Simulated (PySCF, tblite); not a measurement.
# C3H12NPSi: geometry, infrared bands and NMR shifts

Wanted: the infrared bands and NMR shifts of C3H12NPSi (`CCN(C)P[SiH3]`), by calculation.

Computed with tblite 0.8.0 and PySCF 2.14.0, with density-fitted response routines of our own, on a single molecule in the gas phase. Atoms are numbered from 0 throughout.

### Step 1. Starting geometry

18 atoms, charge 0, multiplicity 1; geometry from: force field or distance geometry start.

Bonds of the start (Å): C0–C1 1.50, C1–N2 1.47, N2–C3 1.45, N2–P4 1.77, P4–Si5 2.16, C0–H6 1.08, C0–H7 1.10, C0–H8 1.13, C1–H9 1.08, C1–H10 1.13, C3–H11 1.16, C3–H12 1.09, C3–H13 1.10, P4–H14 1.45, Si5–H15 1.50, Si5–H16 1.50, Si5–H17 1.45.

### Step 2. Relaxing the molecule with GFN2-xTB

Job settings and geometry (Å):

```
{"job": {"kind": "relax", "xc": "GFN2-xTB", "basis": "xTB"}, "charge": 0, "multiplicity": 1}
C     -2.424200     0.615100     0.062100
C     -1.369700    -0.221300    -0.602600
N     -0.354500    -0.630400     0.376400
C      0.447900    -1.659200    -0.247100
P      0.605700     0.727500     0.995600
Si     2.503000     1.100100     0.040300
H     -2.068600     1.318700     0.805600
H     -2.978200     1.155700    -0.725800
H     -3.159100    -0.129600     0.500300
H     -1.837900    -1.112900    -1.003300
H     -0.849200     0.364300    -1.413500
H     -0.144400    -2.627200    -0.021200
H      1.426500    -1.730000     0.220500
H      0.416500    -1.567900    -1.339500
H      0.792900     0.679800     2.433500
H      3.594500     0.969800     1.066800
H      2.601200     2.526300    -0.406300
H      2.788900     0.227300    -1.082600
```

Command:

```bash
OMP_NUM_THREADS=1 python probes_run.py task.json out
```

The driver reads the jobs from task.json and runs them one after another.

Log:

```text
step      E/eV     max force
  0    -535.39066    2.689
  1    -535.74094    1.979
  2    -535.93883    1.348
  3    -536.07612    0.994
  4    -536.17448    0.809
  5    -536.22246    0.613
  6    -536.27331    0.642
  7    -536.30410    0.581
  8    -536.33698    0.607
  9    -536.36158    0.391
 10    -536.37837    0.355
 11    -536.39599    0.305
 12    -536.41900    0.418
 13    -536.44163    0.417
 14    -536.46054    0.334
 15    -536.47552    0.300
 16    -536.48611    0.246
 17    -536.49371    0.229
 18    -536.49900    0.144
 19    -536.50206    0.114
 20    -536.50461    0.167
 21    -536.50745    0.158
 22    -536.51004    0.097
 23    -536.51186    0.083
 24    -536.51330    0.131
 25    -536.51508    0.174
 26    -536.51741    0.166
 27    -536.52026    0.134
 28    -536.52344    0.139
 29    -536.52688    0.139
 30    -536.53063    0.175
 31    -536.53467    0.154
 32    -536.53871    0.190
 33    -536.54259    0.213
 34    -536.54649    0.185
 35    -536.55024    0.148
 36    -536.55374    0.166
 37    -536.55714    0.161
 38    -536.56008    0.179
 39    -536.56201    0.169
 40    -536.56446    0.119
 41    -536.56599    0.065
 42    -536.56695    0.083
 43    -536.56807    0.082
 44    -536.56918    0.062
 45    -536.56998    0.056
 46    -536.57046    0.050
 47    -536.57091    0.051
 48    -536.57138    0.045
 49    -536.57183    0.049
 50    -536.57221    0.044
 51    -536.57255    0.048
 52    -536.57290    0.048
 53    -536.57326    0.044
 54    -536.57360    0.038
 55    -536.57388    0.039
 56    -536.57415    0.037
 57    -536.57443    0.037
 58    -536.57469    0.034
 59    -536.57492    0.034
 60    -536.57514    0.035
 61    -536.57540    0.038
 62    -536.57571    0.044
 63    -536.57604    0.040
 64    -536.57636    0.038
 65    -536.57670    0.050
 66    -536.57713    0.060
 67    -536.57776    0.061
 68    -536.57860    0.070
 69    -536.57972    0.094
 70    -536.58123    0.132
 71    -536.58308    0.139
 72    -536.58483    0.085
 73    -536.58618    0.074
 74    -536.58706    0.096
 75    -536.58815    0.100
 76    -536.58928    0.080
 77    -536.59081    0.063
 78    -536.59146    0.058
 79    -536.59289    0.094
 80    -536.59380    0.079
 81    -536.59455    0.054
 82    -536.59503    0.055
 83    -536.59536    0.048
 84    -536.59582    0.082
 85    -536.59628    0.054
 86    -536.59686    0.035
 87    -536.59708    0.040
 88    -536.59731    0.036
 89    -536.59748    0.029
 90    -536.59769    0.032
 91    -536.59793    0.042
 92    -536.59822    0.046
 93    -536.59854    0.040
 94    -536.59886    0.037
 95    -536.59916    0.040
 96    -536.59945    0.040
 97    -536.59970    0.038
 98    -536.59989    0.030
 99    -536.60005    0.027
100    -536.60020    0.028
101    -536.60037    0.029
102    -536.60056    0.029
103    -536.60073    0.027
104    -536.60085    0.020
105    -536.60094    0.020
106    -536.60101    0.021
107    -536.60110    0.026
108    -536.60122    0.028
109    -536.60133    0.024
110    -536.60140    0.018
111    -536.60144    0.017
112    -536.60148    0.017
113    -536.60155    0.026
114    -536.60164    0.025
115    -536.60171    0.016
116    -536.60174    0.011
117    -536.60176    0.009
```

Step by step: (not every step is listed)

```
step  energy from step 0 (eV)  largest force (eV/Å)
   0                   0.0000                2.6889
   1                  -0.3503                1.9790
   2                  -0.5482                1.3482
   3                  -0.6855                0.9935
   4                  -0.7838                0.8090
   5                  -0.8318                0.6129
   6                  -0.8827                0.6423
   7                  -0.9134                0.5814
   8                  -0.9463                0.6071
  18                  -1.1083                0.1438
  28                  -1.1328                0.1394
  38                  -1.1694                0.1786
  48                  -1.1807                0.0454
  58                  -1.1840                0.0339
  68                  -1.1879                0.0698
  78                  -1.2008                0.0583
  88                  -1.2066                0.0357
  98                  -1.2092                0.0304
 108                  -1.2106                0.0277
 112                  -1.2108                0.0172
 113                  -1.2109                0.0255
 114                  -1.2110                0.0251
 115                  -1.2111                0.0159
 116                  -1.2111                0.0109
 117                  -1.2111                0.0093
```

Distances of close pairs at the start and the end, largest changes first:

```
   bond  before (Å)  after (Å)  change (Å)
 P4–Si5       2.157      2.261      +0.105
 C3–H11       1.157      1.092      -0.065
  N2–P4       1.775      1.719      -0.056
 P4–H14       1.451      1.398      -0.053
  C0–H8       1.134      1.087      -0.047
Si5–H15       1.504      1.462      -0.042
Si5–H16       1.498      1.464      -0.033
 C1–H10       1.128      1.102      -0.025
```

The final coordinates are the input of the step that follows.

### Step 3. Infrared spectrum with GFN2-xTB

Job settings and geometry (Å):

```
{"job": {"kind": "ir", "xc": "GFN2-xTB", "basis": "xTB"}, "charge": 0, "multiplicity": 1}
C     -2.237546     0.842743    -0.052748
C     -1.323172    -0.240641    -0.597266
N     -0.336294    -0.676891     0.379840
C      0.459132    -1.779109    -0.120758
P      0.441993     0.540927     1.310185
Si     2.204624     1.261234     0.090453
H     -1.683710     1.767691     0.104030
H     -3.045622     1.032770    -0.755138
H     -2.657188     0.525285     0.898586
H     -1.920093    -1.123769    -0.854808
H     -0.835930     0.110162    -1.521726
H     -0.210489    -2.602685    -0.378414
H      1.141521    -2.117246     0.658384
H      1.044208    -1.518355    -1.011853
H      1.169159    -0.379857     2.069909
H      3.435439     1.199956     0.877703
H      1.906631     2.645552    -0.282193
H      2.438577     0.518549    -1.155016
```

Log:

```text
mode    cm-1     km/mol
  1     -82.2      0.29
  2      41.5      0.39
  3      76.2      0.62
  4     156.1      0.52
  5     195.6      0.85
  6     212.5      1.18
  7     257.1      0.37
  8     303.7     12.34
  9     363.4      5.15
 10     435.7      9.84
 11     445.1     15.94
 12     452.9     22.91
 13     498.8     22.77
 14     656.4     37.89
 15     709.2    132.41
 16     764.4    410.90
 17     776.8    176.61
 18     807.9    146.36
 19     837.0      2.13
 20     907.5     18.01
 21     941.6      8.68
 22    1059.2     19.15
 23    1077.3      8.66
 24    1090.3      7.59
 25    1135.2     17.54
 26    1165.5     20.00
 27    1219.2     37.80
 28    1262.4      5.31
 29    1351.1      7.22
 30    1401.1     12.47
 31    1417.3      0.76
 32    1477.5      3.96
 33    1478.2      6.20
 34    1484.9      4.05
 35    1491.6      2.64
 36    1498.4      1.03
 37    2208.2    243.80
 38    2238.2     46.05
 39    2257.6    127.54
 40    2268.0    466.94
 41    2830.1     67.49
 42    2889.8     55.47
 43    2920.1     53.06
 44    2970.5     50.00
 45    3004.4     22.48
 46    3008.4     48.09
 47    3033.5     33.30
 48    3041.8     15.94
```

Which atoms move in the most intense modes:

```
cm⁻¹  km/mol                                   atoms
 709   132.4                      H14 70 %, H15 14 %
 764   410.9  H16 41 %, H15 26 %, H17 14 %, H14 12 %
 777   176.6            H15 47 %, H17 24 %, H16 24 %
 808   146.4                      H17 55 %, H16 33 %
2208   243.8                                H17 94 %
2258   127.5            H16 53 %, H15 31 %, H14 12 %
2268   466.9            H15 65 %, H16 20 %, H14 11 %
2830    67.5                                H10 90 %
```

### Step 4. Shielding tensors: PBE0/pcSseg-1

Same as in step 3 but for these lines:

```diff
@@ -1,2 +1,2 @@
-{"job": {"kind": "ir", "xc": "GFN2-xTB", "basis": "xTB"}, "charge": 0, "multiplicity": 1}
+{"job": {"kind": "nmr", "xc": "PBE0", "basis": "pcSseg-1"}, "charge": 0, "multiplicity": 1}
 C     -2.237546     0.842743    -0.052748
```

Level: GIAO PBE0/pcSseg-1 NMR shielding, non-relativistic, gas phase.

Log:

```text
coarse grid: 15008 points
cycle   1  E = -806.5362277402  dE =  3.590e-01  |g| = 3.358e-01  |ddm| = 3.633e+00
cycle   2  E = -806.5269541790  dE =  9.274e-03  |g| = 3.907e-01  |ddm| = 7.419e-01
cycle   3  E = -806.5647236481  dE = -3.777e-02  |g| = 8.097e-02  |ddm| = 4.682e-01
cycle   4  E = -806.5659821953  dE = -1.259e-03  |g| = 2.900e-02  |ddm| = 8.958e-02
cycle   5  E = -806.5661607872  dE = -1.786e-04  |g| = 3.852e-03  |ddm| = 2.386e-02
cycle   6  E = -806.5661638088  dE = -3.022e-06  |g| = 1.414e-03  |ddm| = 5.284e-03
final grid: 132936 points
cycle   7  E = -806.6000620645  dE = -2.936e-05  |g| = 8.285e-03  |ddm| = 2.690e-02
cycle   8  E = -806.6000517258  dE =  1.034e-05  |g| = 1.046e-02  |ddm| = 1.669e-02
cycle   9  E = -806.6000790358  dE = -2.731e-05  |g| = 1.459e-03  |ddm| = 1.039e-02
cycle  10  E = -806.6000794999  dE = -4.641e-07  |g| = 1.849e-04  |ddm| = 1.427e-03
cycle  11  E = -806.6000795063  dE = -6.491e-09  |g| = 5.043e-05  |ddm| = 1.904e-04
cycle  12  E = -806.6000795070  dE = -6.132e-10  |g| = 1.634e-05  |ddm| = 6.793e-05
converged SCF energy = -806.6000795070

GIAO shielding tensors (ppm)
atom      isotropic    diamagn.    paramagn.     s11        s22        s33       span
  0 C      168.119     247.646     -79.527    156.812    168.445    179.100     22.288
  1 C      135.649     246.958    -111.309    113.000    123.874    170.071     57.071
  2 N      253.497     328.403     -74.906    191.228    223.180    346.083    154.855
  3 C      134.467     247.567    -113.100     96.975    121.538    184.888     87.913
  4 P      390.683     968.102    -577.420    225.953    328.314    617.780    391.827
  5 Si     468.103     881.196    -413.094    435.235    474.058    495.016     59.780
  6 H       29.975      30.484      -0.509     24.978     30.556     34.392      9.414
  7 H       30.530      28.114       2.416     26.212     27.433     37.946     11.734
  8 H       30.486      29.577       0.909     26.351     28.521     36.584     10.233
  9 H       29.102      31.298      -2.196     24.025     28.158     35.122     11.098
 10 H       29.466      32.474      -3.008     25.417     28.516     34.464      9.046
 11 H       28.919      30.452      -1.533     24.361     26.261     36.135     11.775
 12 H       29.316      31.559      -2.243     24.905     27.217     35.827     10.922
 13 H       28.845      31.686      -2.841     24.812     27.654     34.068      9.256
 14 H       27.036      32.015      -4.979     21.992     26.432     32.685     10.693
 15 H       28.286      29.493      -1.207     24.337     26.138     34.383     10.046
 16 H       28.299      29.824      -1.525     24.440     26.574     33.883      9.442
 17 H       27.125      30.169      -3.044     22.638     27.175     31.562      8.925
```

It took 23 s on 1 thread of Arm Neoverse V1, shared host; peak memory 0.81 GiB.

Shifts follow as δ = σ(reference) − σ, with reference shieldings (ppm) from runs at the same level and on the same kind of geometry: ¹H TMS 31.72, ¹³C TMS 186.9, ²⁹Si TMS 349.2, ¹⁵N NH3 267.7, ³¹P H3PO4 318.4. The references are single molecules in the gas phase, so shifts against H2O, NH3 or PH3 are not on the usual liquid scales. Atoms listed in one row are averaged.

```
        atoms                               environment  σ (ppm)  δ (ppm)  δ scaled to CDCl3
           C3                 methyl carbon bonded to N    134.5     52.5               49.3
           C1                       sp3 CH2 bonded to N    135.6     51.3               48.1
           C0                             methyl carbon    168.1     18.8               16.4
          H14  hydrogen on a phosphorus bonded to N, Si    27.04     4.68                  –
H15, H16, H17         hydrogen on a silicon bonded to P    27.90     3.81                  –
H11, H12, H13   hydrogen on a methyl carbon bonded to N    29.03     2.69               2.64
      H9, H10        hydrogen on an sp3 CH2 bonded to N    29.28     2.43               2.40
   H6, H7, H8               hydrogen on a methyl carbon    30.33     1.39               1.41
           N2                 nitrogen bonded to 2 C, P    253.5     14.2                  –
           P4             phosphorus bonded to N, Si, H    390.7    -72.3                  –
          Si5                  silicon bonded to P, 3 H    468.1   -118.9                  –
```

The scaled column applies a straight-line fit of computed shieldings to shifts measured in CDCl3 (root-mean-square error 0.16 ppm for H, 1.9 ppm for C).

Charges from the same density, by scheme (e):

```
atoms  Mulliken    IAO  Hirshfeld  ESP fit
   C0     -0.28  -0.42      -0.13    -0.40
   C1     -0.06  -0.14      -0.02     0.27
   N2     -0.73  -0.43      -0.13    -0.09
   C3     -0.07  -0.31      -0.07    -0.57
   P4      0.08   0.22       0.08    -0.34
  Si5      0.28   0.34       0.23     0.49
```

Mayer bond orders: C0–C1 1.07, C1–N2 0.94, N2–C3 0.95, N2–P4 0.94, P4–Si5 0.91.

### Step 5. Results

```
                                 quantity                             value
strongest single infrared mode (GFN2-xTB)             2268 cm⁻¹, 467 km/mol
             zero-point energy (GFN2-xTB)                     88.8 kcal/mol
   ¹³C shifts against TMS (PBE0/pcSseg-1)              52.5, 51.3, 18.8 ppm
    ¹H shifts against TMS (PBE0/pcSseg-1)  4.68, 3.81, 2.69, 2.43, 1.39 ppm
   ¹⁵N shifts against NH3 (PBE0/pcSseg-1)                          14.2 ppm
 ³¹P shifts against H3PO4 (PBE0/pcSseg-1)                         -72.3 ppm
  ²⁹Si shifts against TMS (PBE0/pcSseg-1)                        -118.9 ppm
```

In words: The optimisation took 117 steps and gained 1.211 eV; among the bonded pairs, P4–Si5 changed most, from 2.157 to 2.261 Å. The lowest mode is imaginary (82i cm⁻¹), so the xTB geometry is not a minimum. The strongest single mode, at 2268 cm⁻¹, moves mainly H15. Unscaled tight-binding wavenumbers are off by several per cent, some by more. Its intensities can rank the bands wrongly. C3 (methyl carbon bonded to N) lies farthest downfield among carbon, at 52.5 ppm; deshielded by the electronegative neighbour. At PBE0/pcSseg-1: The largest span, 392 ppm, is at P4, where the paramagnetic term is -577 ppm.
